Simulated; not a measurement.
# A two-dimensional sheet of InP of the honeycomb type: buckling against lattice constant

A grid of calculations on a two-dimensional sheet of InP of the honeycomb type (2 atoms in the cell), to see where the energy is lowest and how it rises around there.

Method: DFT LDA, scalar-relativistic, plane waves, PAW.

28 further runs of the same task are left out: 28 set aside as unsound or not needed.

### Step 1. The system as given

The structure is trigonal, space group P3m1 (No. 156). The conventional cell has a = 4.226 Å, b = 4.226 Å, c = 28.000 Å, α = 90.00°, β = 90.00°, γ = 120.00°. Around In (site symmetry 3m) lie 3 P at 2.49 Å. P (site symmetry 3m) is surrounded by 3 In at 2.49 Å.

As a file:

```cif
data_structure
_symmetry_space_group_name_H-M 'P 1'
_symmetry_Int_Tables_number 1
_cell_length_a 4.2257
_cell_length_b 4.2257
_cell_length_c 28.0000
_cell_angle_alpha 90.000
_cell_angle_beta 90.000
_cell_angle_gamma 120.000
_cell_volume 432.99
loop_
_atom_site_label
_atom_site_type_symbol
_atom_site_fract_x
_atom_site_fract_y
_atom_site_fract_z
_atom_site_occupancy
In1 In 0.33333 0.66667 0.50889 1
P1 P 0.66667 0.33333 0.49111 1
```

### Step 2. Probe: one point at the start

input.yaml reads:

```yaml
crystal:
  lattice:
    - [4.2256701244, 0.0, 0.0]
    - [-2.1128350622, 3.6595376757, 0.0]
    - [0.0, 0.0, 28.0]
  atoms:
    - { symbol: In, position: [0.3333333333, 0.6666666667, 0.5088928571] }
    - { symbol: P, position: [0.6666666667, 0.3333333333, 0.4911071429] }
  periodic: [true, true, false]
basis:
  ecutwfc: 420
kpoints:
  mp_grid: { grid: [6, 6, 1] }
hamiltonian:
  xc: lda
scf:
  occupations: { method: gaussian, width: 0.1 }
output:
  forces: true
  stress: true
  eigenvalues: true
```

Launch:

```console
dft run input.yaml --threads 1 --pin off --max-ram 3072MiB --backend cpu --events-out ev --progress --plain --runs-dir out
```

Log (excerpt; [...] marks lines left out):

```text
[...]
SCF converged after 9 iterations
Free energy (F): -6182.367880 eV
[...]
E sigma→0 (E₀):  -6182.367880 eV
Fermi energy:    -4.971417 eV
[...]
--- Forces (eV/Å), atoms counted from 1 ---
  atom   1  In     0.00000000     0.00000000    -0.16589693
  atom   2  P      0.00000000     0.00000000     0.16595283
[...]
--- 2D stress c σ (N/m, compression-positive) ---
       -1.727259       0.000000       0.000000
        0.000000      -1.727259       0.000000
        0.000000       0.000000       0.000000
  P = ½ c Tr σ = -1.7273 N/m
--- Band table (eV; the first three rows and the last of 7) ---
  k-point 0: bands = ["-19.4624", "-19.3548", "-19.3548", "-19.2442", "-19.2442", "-15.4837", "-7.4030", "-5.6333", "-5.6333", "-4.5581", "-1.8216", "-0.5727", "-0.5727"]
[...]
  ° read free of the cell's end (the report's vacuum.weakly_bound_levels)
```

Wall time 4.8 s (1 thread of Arm Neoverse V2, shared host); peak memory 0.41 GiB.

From the probe: largest force 0.17 eV/Å, gap on this mesh 0.83 eV. By this gap the next run takes a mesh of 9×9×1 and a smearing of 0.02 eV.

### Step 3. The relaxation

input.yaml, as its differences from that of step 2:

```diff
@@ -12,3 +12,3 @@
 kpoints:
-  mp_grid: { grid: [6, 6, 1] }
+  mp_grid: { grid: [9, 9, 1] }
 hamiltonian:
@@ -16,3 +16,3 @@
 scf:
-  occupations: { method: gaussian, width: 0.1 }
+  occupations: { method: gaussian, width: 0.02 }
 output:
@@ -21 +21,6 @@
   eigenvalues: true
+relax:
+  adjacent_minimum: "off"
+  f_tol: 0.005
+  max_steps: 80
+  cell: { stress_2d_tol: 0.02 }
```

Launch:

```console
dft run input.yaml --threads 1 --pin off --max-ram 3072MiB --backend cpu --events-out ev --progress --plain --runs-dir out
```

Log:

```text
Warning: RAYON_NUM_THREADS=1 ignored (pool sized by the plan → 1); use --threads N
Engine: dft, aarch64-unknown-linux-gnu
Pseudopotentials: kind: paw
Pseudopotential: In, paw, valence charge 13, recommended cutoff 420 eV (normal), In.paw
Pseudopotential: P, paw, valence charge 5, recommended cutoff 420 eV (normal), P.paw
Functional definition: SPW92
  exchange = slater_x
  correlation = pw_c
Crystal: 2 atoms, lattice volume = 432.992 Å³
Basis set: ecut = 420 eV, 8391 PW (Γ)
Bands: 13, of which v1, the nominal top of the filled ones, is band 9 counted from 1 (8 counted from 0)
Symmetry: 6 space group operations
Space group: P3m1 (ITA 156), of the structure as read, at distance tolerance 7.6e-5 Å
k-points: 12 of 81 (time reversal used)
Non-local potential: In, projectors of the file, l = 0: 2, l = 1: 2, l = 2: 2, l = 3: 2
Non-local potential: P, projectors of the file, l = 0: 2, l = 1: 2, l = 2: 2
PAW form: soft (Blöchl's): semilocal exchange-correlation on the pseudo side does not see the compensation charge
PAW frozen core: In, regenerated for the run's functional, and the local potential with it (the file was generated under x = pbe(κ = 0.804, μ = 0.2195149727645171), c = pbe(β = 0.06672455060314922))
PAW frozen core: P, regenerated for the run's functional, and the local potential with it (the file was generated under x = pbe(κ = 0.804, μ = 0.2195149727645171), c = pbe(β = 0.06672455060314922))
PAW one-centre angular grid: In, 590 points (default); XC on 64 Gauss nodes
PAW one-centre angular grid: P, 110 points (default); XC on 64 Gauss nodes
Initial density: superposition of atomic densities (neutral atoms: chi_scale 0, normalization atom), corrected by the library's trained network
Initial wavefunctions: pseudopotential atomic-orbital guess
Functional: x = slater, c = lda
SCF iter   1: F=—  HF=-6182.392463 eV  |F-HF|=—  |Δ(HF+E_count)|=         —  Δρ=3.23e-3  dr2=6.42e-2  ethr=1.77e-3  ⟨swp⟩=11.9  Hψ=1542  notcnv=0
preconditioner: auto → none  [insulator: Δε(μ)=0.717 eV  Ē_g=13.755 eV  σ=0.020 eV  W_gap=1.00  n_scr=14 (ndim 8)  ℏωp=7.6 eV  f_vac=0.814  D(μ)=0.00/eV (n_scr^D=0)  ε∞_Penn≈1.3]
SCF iter   2: F=—  HF=-6182.381592 eV  |F-HF|=—  |Δ(HF+E_count)|=   1.09e-2  Δρ=1.37e-3  dr2=2.59e-2  ethr=3.57e-4  ⟨swp⟩=3.3  Hψ=386  notcnv=0
SCF iter   3: F=—  HF=-6182.380397 eV  |F-HF|=—  |Δ(HF+E_count)|=   1.19e-3  Δρ=8.76e-4  dr2=1.60e-2  ethr=1.44e-4  ⟨swp⟩=4.8  Hψ=420  notcnv=0
SCF iter   4: F=—  HF=-6182.377963 eV  |F-HF|=—  |Δ(HF+E_count)|=   2.43e-3  Δρ=3.91e-4  dr2=1.62e-3  ethr=8.87e-5  ⟨swp⟩=3.7  Hψ=300  notcnv=0
SCF iter   5: F=—  HF=-6182.377975 eV  |F-HF|=—  |Δ(HF+E_count)|=   1.20e-5  Δρ=1.12e-4  dr2=6.20e-5  ethr=8.99e-6  ⟨swp⟩=3.1  Hψ=335  notcnv=0
SCF iter   6: F=—  HF=-6182.377945 eV  |F-HF|=—  |Δ(HF+E_count)|=   3.02e-5  Δρ=3.06e-5  dr2=3.59e-6  ethr=3.44e-7  ⟨swp⟩=3.2  Hψ=355  notcnv=0
SCF iter   7: F=—  HF=-6182.377947 eV  |F-HF|=—  |Δ(HF+E_count)|=   2.57e-6  Δρ=7.98e-6  dr2=2.30e-7  ethr=1.99e-8  ⟨swp⟩=2.8  Hψ=323  notcnv=0
iter 8 did not close the SCF: its close was put off until two iterations running show no level that it waits for move by more than its bar (scf_convergence_deferred on its scf_iter line)
SCF iter   8: F=-6182.377947 eV  HF=-6182.377947 eV  |F-HF|=2.53e-8  |Δ(HF+E_count)|=   1.49e-9  Δρ=2.24e-6  dr2=3.44e-8  ethr=5.56e-10  ⟨swp⟩=12.0  Hψ=1002  notcnv=0
iter 9 did not close the SCF: its close was put off until two iterations running show no level that it waits for move by more than its bar (scf_convergence_deferred on its scf_iter line)
SCF iter   9: F=-6182.377947 eV  HF=-6182.377947 eV  |F-HF|=1.13e-9  |Δ(HF+E_count)|=   4.48e-9  Δρ=5.41e-7  dr2=1.35e-9  ethr=1.91e-10  ⟨swp⟩=3.6  Hψ=604  notcnv=0
SCF iter  10: F=-6182.377947 eV  HF=-6182.377947 eV  |F-HF|=3.82e-11  |Δ(HF+E_count)|=  4.95e-10  Δρ=1.01e-7  dr2=5.06e-11  ethr=7.49e-12  ⟨swp⟩=2.6  Hψ=513  notcnv=0
SCF 1 converged in 10 iterations: F = -6182.377947 eV  dr2 = 5.06e-11
relax step   1: F+E_penalty+E_count = -6182.37794735 eV  Δ(F+E_penalty+E_count) = +0.000e0 eV  max|allowed force component| = 1.748e-1 eV/Å  Δτ_max = 0.0000 Å  P = -1.717 N/m  Ω = 432.992 Å³  fix = [c, alpha, beta]  reactions: c -0.000 N/m  (10 SCF iters, dr2 threshold 1.00e-7 eV, accepted)
Crystal: 2 atoms, lattice volume = 420.858 Å³
Basis set: ecut = 420 eV, 8139 PW (Γ)
Initial density: handed on by an earlier stage of this run
Initial wavefunctions: those handed on with the density
iter 1 solved again at ethr=3.65e-5 eV; its pass at ethr=3.10e-3 eV (dr2=6.57e-3 eV) is discarded
SCF iter   1: F=—  HF=-6182.415431 eV  |F-HF|=—  |Δ(HF+E_count)|=         —  Δρ=8.42e-4  dr2=6.60e-3  ethr=3.65e-5  ⟨swp⟩=3.3  Hψ=1555  notcnv=0
preconditioner: auto → none  [insulator: Δε(μ)=1.048 eV  Ē_g=13.923 eV  σ=0.020 eV  W_gap=1.00  n_scr=14 (ndim 8)  ℏωp=7.7 eV  f_vac=0.811  D(μ)=0.00/eV (n_scr^D=0)  ε∞_Penn≈1.3]
SCF iter   2: F=—  HF=-6182.414030 eV  |F-HF|=—  |Δ(HF+E_count)|=   1.40e-3  Δρ=4.59e-4  dr2=3.33e-3  ethr=3.65e-5  ⟨swp⟩=4.2  Hψ=377  notcnv=0
SCF iter   3: F=—  HF=-6182.413529 eV  |F-HF|=—  |Δ(HF+E_count)|=   5.01e-4  Δρ=2.12e-4  dr2=7.82e-4  ethr=1.85e-5  ⟨swp⟩=4.2  Hψ=349  notcnv=0
SCF iter   4: F=—  HF=-6182.413389 eV  |F-HF|=—  |Δ(HF+E_count)|=   1.40e-4  Δρ=1.02e-4  dr2=4.25e-5  ethr=4.34e-6  ⟨swp⟩=2.3  Hψ=250  notcnv=0
SCF iter   5: F=—  HF=-6182.413342 eV  |F-HF|=—  |Δ(HF+E_count)|=   4.68e-5  Δρ=2.47e-5  dr2=1.43e-6  ethr=2.36e-7  ⟨swp⟩=2.7  Hψ=240  notcnv=0
SCF iter   6: F=-6182.413342 eV  HF=-6182.413342 eV  |F-HF|=1.21e-9  |Δ(HF+E_count)|=   2.13e-7  Δρ=4.61e-6  dr2=6.45e-8  ethr=1.11e-9  ⟨swp⟩=11.3  Hψ=1058  notcnv=0
SCF 2 converged in 6 iterations: F = -6182.413342 eV  dr2 = 6.45e-8
relax step   2: F+E_penalty+E_count = -6182.41334234 eV  Δ(F+E_penalty+E_count) = -3.539e-2 eV  max|allowed force component| = 6.204e-2 eV/Å  Δτ_max = 0.0124 Å  P = -0.614 N/m  Ω = 420.858 Å³  energy of the carried Pulay correction = +3.225e-4 eV  fix = [c, alpha, beta]  reactions: c -0.000 N/m  (6 SCF iters, dr2 threshold 2.00e-7 eV, accepted)
Crystal: 2 atoms, lattice volume = 414.325 Å³
Basis set: ecut = 420 eV, 8013 PW (Γ)
iter 1 solved again at ethr=1.05e-5 eV; its pass at ethr=3.10e-3 eV (dr2=1.89e-3 eV) is discarded
SCF iter   1: F=—  HF=-6182.418519 eV  |F-HF|=—  |Δ(HF+E_count)|=         —  Δρ=4.85e-4  dr2=2.11e-3  ethr=1.05e-5  ⟨swp⟩=3.3  Hψ=1539  notcnv=0
preconditioner: auto → none  [insulator: Δε(μ)=1.167 eV  Ē_g=13.997 eV  σ=0.020 eV  W_gap=1.00  n_scr=14 (ndim 8)  ℏωp=7.7 eV  f_vac=0.812  D(μ)=0.00/eV (n_scr^D=0)  ε∞_Penn≈1.3]
SCF iter   2: F=—  HF=-6182.418047 eV  |F-HF|=—  |Δ(HF+E_count)|=   4.72e-4  Δρ=2.55e-4  dr2=9.52e-4  ethr=1.05e-5  ⟨swp⟩=3.4  Hψ=342  notcnv=0
SCF iter   3: F=—  HF=-6182.417908 eV  |F-HF|=—  |Δ(HF+E_count)|=   1.39e-4  Δρ=1.22e-4  dr2=2.66e-4  ethr=5.29e-6  ⟨swp⟩=3.8  Hψ=352  notcnv=0
SCF iter   4: F=—  HF=-6182.417861 eV  |F-HF|=—  |Δ(HF+E_count)|=   4.73e-5  Δρ=5.76e-5  dr2=1.31e-5  ethr=1.48e-6  ⟨swp⟩=2.8  Hψ=273  notcnv=0
SCF iter   5: F=—  HF=-6182.417816 eV  |F-HF|=—  |Δ(HF+E_count)|=   4.53e-5  Δρ=1.65e-5  dr2=8.87e-7  ethr=7.28e-8  ⟨swp⟩=2.4  Hψ=255  notcnv=0
SCF iter   6: F=-6182.417816 eV  HF=-6182.417816 eV  |F-HF|=3.53e-9  |Δ(HF+E_count)|=  6.83e-10  Δρ=2.78e-6  dr2=2.51e-8  ethr=1.11e-9  ⟨swp⟩=10.2  Hψ=1036  notcnv=0
SCF 3 converged in 6 iterations: F = -6182.417816 eV  dr2 = 2.51e-8
relax step   3: F+E_penalty+E_count = -6182.41781574 eV  Δ(F+E_penalty+E_count) = -4.473e-3 eV  max|allowed force component| = 5.094e-3 eV/Å  Δτ_max = 0.0069 Å  P = +0.093 N/m  Ω = 414.325 Å³  energy of the carried Pulay correction = +5.000e-4 eV  fix = [c, alpha, beta]  reactions: c +0.000 N/m  (6 SCF iters, dr2 threshold 2.00e-7 eV, accepted)
Crystal: 2 atoms, lattice volume = 415.199 Å³
iter 1 solved again at ethr=1.69e-7 eV; its pass at ethr=3.10e-3 eV (dr2=3.05e-5 eV) is discarded
SCF iter   1: F=—  HF=-6182.417934 eV  |F-HF|=—  |Δ(HF+E_count)|=         —  Δρ=6.02e-5  dr2=3.53e-5  ethr=1.69e-7  ⟨swp⟩=3.0  Hψ=1437  notcnv=0
preconditioner: auto → none  [insulator: Δε(μ)=1.146 eV  Ē_g=13.988 eV  σ=0.020 eV  W_gap=1.00  n_scr=14 (ndim 8)  ℏωp=7.7 eV  f_vac=0.813  D(μ)=0.00/eV (n_scr^D=0)  ε∞_Penn≈1.3]
SCF iter   2: F=—  HF=-6182.417927 eV  |F-HF|=—  |Δ(HF+E_count)|=   6.95e-6  Δρ=3.45e-5  dr2=1.99e-5  ethr=1.69e-7  ⟨swp⟩=3.0  Hψ=281  notcnv=0
SCF iter   3: F=—  HF=-6182.417924 eV  |F-HF|=—  |Δ(HF+E_count)|=   3.12e-6  Δρ=1.49e-5  dr2=4.54e-6  ethr=1.11e-7  ⟨swp⟩=3.5  Hψ=281  notcnv=0
SCF iter   4: F=—  HF=-6182.417881 eV  |F-HF|=—  |Δ(HF+E_count)|=   4.31e-5  Δρ=6.67e-6  dr2=2.27e-7  ethr=2.52e-8  ⟨swp⟩=2.8  Hψ=283  notcnv=0
SCF iter   5: F=-6182.417881 eV  HF=-6182.417881 eV  |F-HF|=2.59e-9  |Δ(HF+E_count)|=   3.88e-8  Δρ=1.72e-6  dr2=9.60e-9  ethr=1.09e-10  ⟨swp⟩=6.9  Hψ=1080  notcnv=0
SCF 4 converged in 5 iterations: F = -6182.417881 eV  dr2 = 9.60e-9
relax step   4: F+E_penalty+E_count = -6182.41788086 eV  Δ(F+E_penalty+E_count) = -6.511e-5 eV  max|allowed force component| = 2.153e-3 eV/Å  Δτ_max = 0.0002 Å  P = -0.002 N/m  Ω = 415.199 Å³  energy of the carried Pulay correction = +4.761e-4 eV  fix = [c, alpha, beta]  reactions: c -0.000 N/m  (5 SCF iters, dr2 threshold 1.96e-8 eV, accepted)
Initial wavefunctions: pseudopotential atomic-orbital guess (no wavefunctions were taken with the density)
iter 1 solved again at ethr=5.18e-7 eV; its pass at ethr=3.10e-3 eV (dr2=9.32e-5 eV) is discarded
SCF iter   1: F=—  HF=-6182.417417 eV  |F-HF|=—  |Δ(HF+E_count)|=         —  Δρ=1.80e-5  dr2=2.02e-7  ethr=5.18e-7  ⟨swp⟩=4.3  Hψ=2180  notcnv=0
preconditioner: auto → none  [insulator: Δε(μ)=1.146 eV  Ē_g=13.989 eV  σ=0.020 eV  W_gap=1.00  n_scr=14 (ndim 8)  ℏωp=7.7 eV  f_vac=0.813  D(μ)=0.00/eV (n_scr^D=0)  ε∞_Penn≈1.3]
SCF iter   2: F=—  HF=-6182.417440 eV  |F-HF|=—  |Δ(HF+E_count)|=   2.34e-5  Δρ=8.48e-6  dr2=5.63e-8  ethr=1.12e-9  ⟨swp⟩=4.0  Hψ=404  notcnv=0
SCF iter   3: F=—  HF=-6182.417441 eV  |F-HF|=—  |Δ(HF+E_count)|=   7.15e-8  Δρ=3.27e-6  dr2=1.71e-7  ethr=3.13e-10  ⟨swp⟩=2.4  Hψ=281  notcnv=0
SCF iter   4: F=—  HF=-6182.417440 eV  |F-HF|=—  |Δ(HF+E_count)|=   2.90e-8  Δρ=1.21e-6  dr2=5.26e-9  ethr=3.13e-10  ⟨swp⟩=3.2  Hψ=308  notcnv=0
SCF iter   5: F=—  HF=-6182.417440 eV  |F-HF|=—  |Δ(HF+E_count)|=  3.55e-11  Δρ=3.09e-7  dr2=9.92e-11  ethr=2.92e-11  ⟨swp⟩=2.9  Hψ=290  notcnv=0
SCF iter   6: F=—  HF=-6182.417440 eV  |F-HF|=—  |Δ(HF+E_count)|=  5.91e-11  Δρ=5.76e-8  dr2=6.41e-12  ethr=1.00e-12  ⟨swp⟩=2.3  Hψ=263  notcnv=0
SCF iter   7: F=-6182.417440 eV  HF=-6182.417440 eV  |F-HF|=5.46e-12  |Δ(HF+E_count)|=  2.73e-12  Δρ=1.07e-8  dr2=2.58e-13  ethr=1.00e-12  ⟨swp⟩=10.0  Hψ=1045  notcnv=0
SCF 5 converged in 7 iterations: F = -6182.417440 eV  dr2 = 2.58e-13
relax step   5: F+E_penalty+E_count = -6182.41744048 eV  Δ(F+E_penalty+E_count) = +4.404e-4 eV  max|allowed force component| = 2.026e-3 eV/Å  Δτ_max = 0.0000 Å  P = -0.004 N/m  Ω = 415.199 Å³  fix = [c, alpha, beta]  reactions: c -0.000 N/m  stress off target by 4.02e-3 N/m on what of the cell is left free  SCF on the basis re-selected at this cell (its energy is not comparable with the rows above)  (7 SCF iters)
basis re-selected at this cell: Δ(F+E_penalty+E_count) = +4.404e-4 eV, ΔP = -0.002 N/m vs the last step (what re-selecting the basis moved, of the pressure what is left beyond the Pulay correction that the steps carried, after the strain that the cell walked since its last selection, with what the two solves' SCF thresholds leave and, on support functions, any second-order correction that the steps lacked; it is no measure of the basis error at this ecutwfc). This SCF's stress stands 4.02e-3 N/m from its target on what of the cell is left free (relax.cell.stress_2d_tol is 2.00e-2 N/m) and its largest allowed force component is 2.03e-3 eV/Å (relax.f_tol is 5.00e-3 eV/Å): within both
SCF converged after 7 iterations
Free energy (F): -6182.417440 eV
Harris-Foulkes:  -6182.417440 eV  (|F-HF|=5.46e-12)
Internal energy: -6182.417440 eV  (E = F + TS)
E sigma→0 (E₀):  -6182.417440 eV
Fermi energy:    -4.820471 eV
--- Per-component energies (eV) ---
  E_band       = -268.759286
  E_kinetic    = 313.009056
  E_local      = -13862.076534  (includes V_loc(G=0)·N_el)
  E_nonlocal   = 405.531504
  E_hartree    = 6673.264532
  E_xc         = -273.356831
  E_vxc        = -160.181899  (∫ρ·V_xc dr)
  E_paw        = -4555.444273  (= ΣΔE_a)
  E_vpaw       = -311.570519  (= ΣTr[D̂ρ^β])
  E_aug_tail   = 0.000028  (compensation charges beyond the density's cutoff)
  E_ewald      = 5116.253189
  E_core_change = 0.401888  (= ΣΔE_core)
  E_smearing   = -0.000000  (= −TS)
  E_closure    = -0.000000  (closes the sum)
  Σ components = -6182.417440   (vs F -6182.417440, Δ=0.00e0)
--- Forces (eV/Å), atoms counted from 1 ---
  atom   1  In     0.00000000    -0.00000000    -0.00203725
  atom   2  P      0.00000000     0.00000000     0.00201570
  max |Σ_I F_I| component: 2.16e-5 eV/Å
--- 2D stress c σ (N/m, compression-positive) ---
       -0.004018       0.000000      -0.000000
        0.000000      -0.004018      -0.000000
       -0.000000      -0.000000      -0.000000
  P = ½ c Tr σ = -0.0040 N/m
--- Band table (eV; the first three rows and the last of 12) ---
  k-point 0: bands = ["-19.5163", "-19.4078", "-19.4078", "-19.2494", "-19.2494", "-15.6945", "-7.4642", "-5.5736", "-5.5736", "-4.2478", "-1.7246", "-0.4431", "-0.4431"]
  k-point 1: bands = ["-19.5173", "-19.4032", "-19.3979", "-19.2531", "-19.2489", "-15.5836", "-7.4781", "-6.5409", "-5.7997", "-3.4076", "-1.6096 (-1.6097°)", "-0.6086", "-0.1187"]
  k-point 2: bands = ["-19.5271", "-19.3852", "-19.3737", "-19.2620", "-19.2464", "-15.2618", "-8.4524", "-6.7720", "-6.2777", "-2.8778", "-1.7212 (-1.7212°)", "-0.2413", "0.1787"]
  k-point 11: bands = ["-19.5310", "-19.3478", "-19.3408", "-19.2673", "-19.2520", "-13.9863", "-10.8106", "-8.5142", "-5.3934", "-3.2750", "0.0032", "0.1222", "1.5791"]
  ° read free of the cell's end (the report's vacuum.weakly_bound_levels)
--- Relaxed structure (4 steps of the walk, 4 accepted, 1 SCFs on fresh bases) ---
  F+E_penalty+E_count = -6182.41744048 eV   max|allowed force component| = 2.026e-3 eV/Å   (the final SCF, on the basis selected at the relaxed cell)
  cell:  # Å, volume = 415.1991 Å³
    - [4.137937105133912, 0.0, -1.924276516266082e-80]
    - [-2.068968552566956, 3.5835586523082075, -5.1244513747238775e-81]
    - [-1.2750579403880883e-79, -1.1282391038318739e-79, 28.0]
  atoms:
    - { symbol: In, position: [0.3333333333333333, 0.6666666666666666, 0.5082105651423531] }
    - { symbol: P, position: [0.6666666666666666, 0.3333333333333332, 0.49178943485764665] }
```

Wall time 43 s (1 thread of Arm Neoverse V2, shared host); peak memory 0.45 GiB.

The steps of the relaxation:

```csv
step,E - E(step 1) (eV/cell),largest force component (eV/Å),pressure (GPa),volume (Å³)
1,0.0000,0.1748,n/a,432.99
2,-0.0354,0.0620,n/a,420.86
3,-0.0399,0.0051,n/a,414.32
4,-0.0399,0.0022,n/a,415.20
5,-0.0395,0.0020,n/a,415.20
```

Step 1 is the start. Step 5 repeats the geometry before it on a plane-wave basis chosen anew for that cell, so its energy need not be comparable with the rows above.

|  | before | after | change |
| --- | --- | --- | --- |
| a (Å) | 4.226 | 4.138 | -2.1 % |
| b (Å) | 4.226 | 4.138 | -2.1 % |
| shortest distance (Å) | 2.490 | 2.433 | -2.3 % |
| space group (0.01 Å) | P3m1 | P3m1 | same |

The run keeps the 6 symmetry operations of the start, so it could not have lowered the symmetry.

### Step 4. The grid

Atoms count from 1 in the order of the input.

The lattice constant and the buckling of a sheet are varied, nothing relaxed.

First coordinate, lattice constant a of the sheet (both vectors scaled alike): 8 values from 3.879 to 4.345 Å. Second coordinate, buckling: height of In1 above P2: 8 values from 0.000 to 1.000 Å.

Nothing else is relaxed. Points are written as (first, second).

Of the runs on the grid, 8 are shown in the steps below; the others differ only in the two coordinates.

(Part 1 of 3 ends here.)
